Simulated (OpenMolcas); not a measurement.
# LiBr (SMILES [Li][Br]) at 6 levels

Aim: a comparison of 6 runs (HF/ANO-RCC-MB, CASSCF(10,9)/ANO-RCC-VDZP, CASSCF(2,2)/ANO-RCC-VDZP, CASSCF(4,4)/ANO-RCC-VDZP, CASSCF(6,6)/ANO-RCC-VDZP, CASSCF(8,8)/ANO-RCC-VDZP) of LiBr. 

Program for the calculation: OpenMolcas 26.06.

## (1) The molecule

LiBr: 2 atoms, total charge 0, spin state singlet. As SMILES, `[Li][Br]`. The shape is that of a PBE0-D4/def2-TZVP optimisation.

Bond lengths: Li1–Br2 2.172 Å.

## (2) The energy at HF/ANO-RCC-MB (DKH2) (run 1)

geom.xyz

```xyz
2

Li    -0.910300     0.277700    -0.476100
Br     0.939700    -0.337900     0.480100
```

step1.inp

```
>>> EXPORT MOLCAS_PRINT=2
&gateway
coord = geom.xyz
basis = ANO-RCC-MB
group = NoSym
&seward
&scf
prorbitals = 1 1
```

Launch:

```
$ export MOLCAS_MEM=1860
$ pymolcas step1.inp > step1.log
```

Log:

```text
--- Start Module: gateway ---
[...]
--- Stop Module: gateway /rc=_RC_ALL_IS_WELL_ ---
--- Start Module: seward ---
[...]
      Basis functions           23
--- Stop Module: seward /rc=_RC_ALL_IS_WELL_ ---
[...]
--- Start Module: scf ---
[...]
       Convergence after   8 Iterations
[...]
::    Total SCF energy                              -2611.8289595431
[...]
      Total spin, S                                     0.0000000000
[...]
      Total electronic charge=   38.000000
      Total            charge=   -0.000000
[...]
      Dipole Moment (debye):
      Origin of the operator (angstrom)=    0.7887   -0.2876    0.4020
                   X= -6.7006E+00               Y=  2.2297E+00               Z= -3.4633E+00           Total=  7.8653E+00
      Quadrupole Moment (debye*angstrom):
[...]
--- Stop Module: scf /rc=_RC_ALL_IS_WELL_ ---
[...]
```

Wall time 2.2 s (1 thread of Arm Neoverse V2, shared host); peak memory 0.38 GiB.

## (3) The energy at CASSCF(10,9)/ANO-RCC-VDZP (DKH2) (run 2)

geom.xyz is that of step 2.

step2.input

```
&gateway
coord=geom.xyz
basis=ANO-RCC-MB
group=NoSym
&seward
&rasscf
fileorb=$CurrDir/step1.ScfOrb
spin=1
nactel=10 0 0
inactive=14
ras2=9
orblisting=Nothing
>>> COPY $Project.RunFile RUNFIL1
>>> COPY $Project.RasOrb INPORB
&gateway
coord=geom.xyz
basis=ANO-RCC-VDZP
group=NoSym
&seward
>>> COPY $Project.RunFile RUNFIL2
&expbas
&rasscf
fileorb=$Project.ExpOrb
spin=1
nactel=10 0 0
inactive=14
ras2=9
orblisting=Nothing
orbappear=Compact
```

Launch:

```
$ export MOLCAS_MEM=1860
$ pymolcas step2.input > step2.log
```

Log:

```text
--- Start Module: gateway ---
[...]
--- Stop Module: gateway /rc=_RC_ALL_IS_WELL_ ---
[...]
      Basis functions           23
[...]
      Number of active orbitals                  9
[...]
      Spin quantum number                      0.0
[...]
      Active orbitals                            9
[...]
      Number of CSFs                          5292
[...]
      Number of root(s) required                 1
[...]
      Convergence after  7 iterations
[...]
      printout of CI-coefficients larger than  0.05 for root  1
      energy=   -2611.838728
      conf/sym  111111111     Coeff  Weight
             1  222220000   0.99270 0.98546
      Natural orbitals and occupation numbers for root  1
      sym 1:   1.999988   1.999485   1.990168   1.990175   1.990175   0.000503   0.009473   0.009473   0.010559
      ************************************************************************************************************************
      *                                                    Final results                                                     *
[...]
::    RASSCF root number  1 Total energy:  -2611.83872818
[...]
      Basis functions           41
[...]
--- Start Module: expbas ---
[...]
--- Stop Module: expbas /rc=_RC_ALL_IS_WELL_ ---
--- Start Module: rasscf ---
[...]
 ###    WARNING: Large orbital rotation.                                     ###
 ###############################################################################
      Molecular orbital  20 of symmetry 1 MO space 2  weight is    0.099895
[...]
      Convergence after 63 iterations
[...]
      Natural orbitals and occupation numbers for root  1
      sym 1:   1.999926   1.998383   1.972255   1.979848   1.979864   0.015699   0.018222   0.018220   0.017584
      ************************************************************************************************************************
      *                                                    Final results                                                     *
[...]
::    RASSCF root number  1 Total energy:  -2611.91440102
[...]
      Total electronic charge=   38.000000
      Total            charge=   -0.000000
[...]
      Dipole Moment (debye):
      Origin of the operator (angstrom)=    0.7887   -0.2876    0.4020
                   X= -6.6242E+00               Y=  2.2042E+00               Z= -3.4238E+00           Total=  7.7756E+00
      Quadrupole Moment (debye*angstrom):
[...]
--- Stop Module: rasscf /rc=_RC_ALL_IS_WELL_ ---
[...]
```

It took 10 s on 1 thread of Arm Neoverse V2, shared host; peak memory 0.38 GiB.

Runs 3 to 5 aren't shown in full; the table further down has their settings and results.

## (4) The energy at CASSCF(8,8)/ANO-RCC-VDZP (DKH2) (run 6)

geom.xyz is that of step 3.

step2.inp

```
&GATEWAY
  Coord=geom.xyz
  Basis=ANO-RCC-MB
  Group=NoSym

&SEWARD

&RASSCF
  FileOrb=$CurrDir/step1.ScfOrb
  Spin=1
  Nactel=8 0 0
  Inactive=15
  Ras2=8
  OrbListing=Nothing
>>> COPY $Project.RunFile RUNFIL1
>>> COPY $Project.RasOrb INPORB

&GATEWAY
  Coord=geom.xyz
  Basis=ANO-RCC-VDZP
  Group=NoSym

&SEWARD
>>> COPY $Project.RunFile RUNFIL2

&EXPBAS

&RASSCF
  FileOrb=$Project.ExpOrb
  Spin=1
  Nactel=8 0 0
  Inactive=15
  Ras2=8
  OrbListing=Nothing
  OrbAppear=Compact
```

Launch:

```
$ export MOLCAS_MEM=1860
$ pymolcas step2.inp > step2.log
```

Log:

```text
--- Start Module: gateway ---
[...]
--- Stop Module: gateway /rc=_RC_ALL_IS_WELL_ ---
[...]
      Basis functions           23
[...]
      Number of active orbitals                  8
[...]
      Spin quantum number                      0.0
[...]
      Active orbitals                            8
[...]
      Number of CSFs                          1764
[...]
      Number of root(s) required                 1
[...]
      Convergence after  5 iterations
[...]
      printout of CI-coefficients larger than  0.05 for root  1
      energy=   -2611.838695
      conf/sym  11111111     Coeff  Weight
             1  22220000  -0.99271 0.98547
      Natural orbitals and occupation numbers for root  1
      sym 1:   1.999485   1.990169   1.990178   1.990178   0.000499   0.009469   0.009469   0.010552
      ************************************************************************************************************************
      *                                                    Final results                                                     *
[...]
::    RASSCF root number  1 Total energy:  -2611.83869462
[...]
      Basis functions           41
[...]
--- Start Module: expbas ---
[...]
--- Stop Module: expbas /rc=_RC_ALL_IS_WELL_ ---
--- Start Module: rasscf ---
[...]
 ###    WARNING: Large orbital rotation.                                     ###
 ###############################################################################
      Molecular orbital  20 of symmetry 1 MO space 2  weight is    0.089087
[...]
      Convergence after 42 iterations
[...]
      Natural orbitals and occupation numbers for root  1
      sym 1:   1.998383   1.972257   1.979836   1.979837   0.015672   0.018216   0.018216   0.017584
      ************************************************************************************************************************
      *                                                    Final results                                                     *
[...]
::    RASSCF root number  1 Total energy:  -2611.91412118
[...]
      Total electronic charge=   38.000000
      Total            charge=   -0.000000
[...]
      Dipole Moment (debye):
      Origin of the operator (angstrom)=    0.7887   -0.2876    0.4020
                   X= -6.6282E+00               Y=  2.2056E+00               Z= -3.4259E+00           Total=  7.7804E+00
      Quadrupole Moment (debye*angstrom):
[...]
--- Stop Module: rasscf /rc=_RC_ALL_IS_WELL_ ---
[...]
```

Run time: 7.5 s. Hardware: 1 thread of Arm Neoverse V2, shared host; peak memory 0.38 GiB.

## (5) All runs side by side

```
run                             level      active rule  inactive  number of roots   energy (Eh)  dipole moment (D) of the reference  wall time
  1              HF/ANO-RCC-MB (DKH2)                –         –                –  -2611.828960                                7.87      2.2 s
  2  CASSCF(10,9)/ANO-RCC-VDZP (DKH2)  frontier window        14                1  -2611.914401                                7.78       10 s
  3   CASSCF(2,2)/ANO-RCC-VDZP (DKH2)  frontier window        18                1  -2611.858733                                7.72      6.9 s
  4   CASSCF(4,4)/ANO-RCC-VDZP (DKH2)  frontier window        17                1  -2611.876424                                7.77      6.9 s
  5   CASSCF(6,6)/ANO-RCC-VDZP (DKH2)  frontier window        16                1  -2611.893724                                7.70      6.3 s
  6   CASSCF(8,8)/ANO-RCC-VDZP (DKH2)  frontier window        15                1  -2611.914121                                7.78      7.5 s
```

## (6) Summary of results

```
                                                       quantity           value
                  run 6, CASSCF(8,8)/ANO-RCC-VDZP: total energy  -2611.91412 Eh
run 6, CASSCF(8,8)/ANO-RCC-VDZP: dipole moment (CASSCF density)          7.78 D
```

What this shows: The dipole moment runs from 7.70 D (CASSCF(6,6)/ANO-RCC-VDZP) to 7.87 D (HF/ANO-RCC-MB). The two ends differ in method and basis. In run 1 the basis is minimal, so dipoles, gaps and forces are rough. All runs together took 40 s, the longest 10 s.
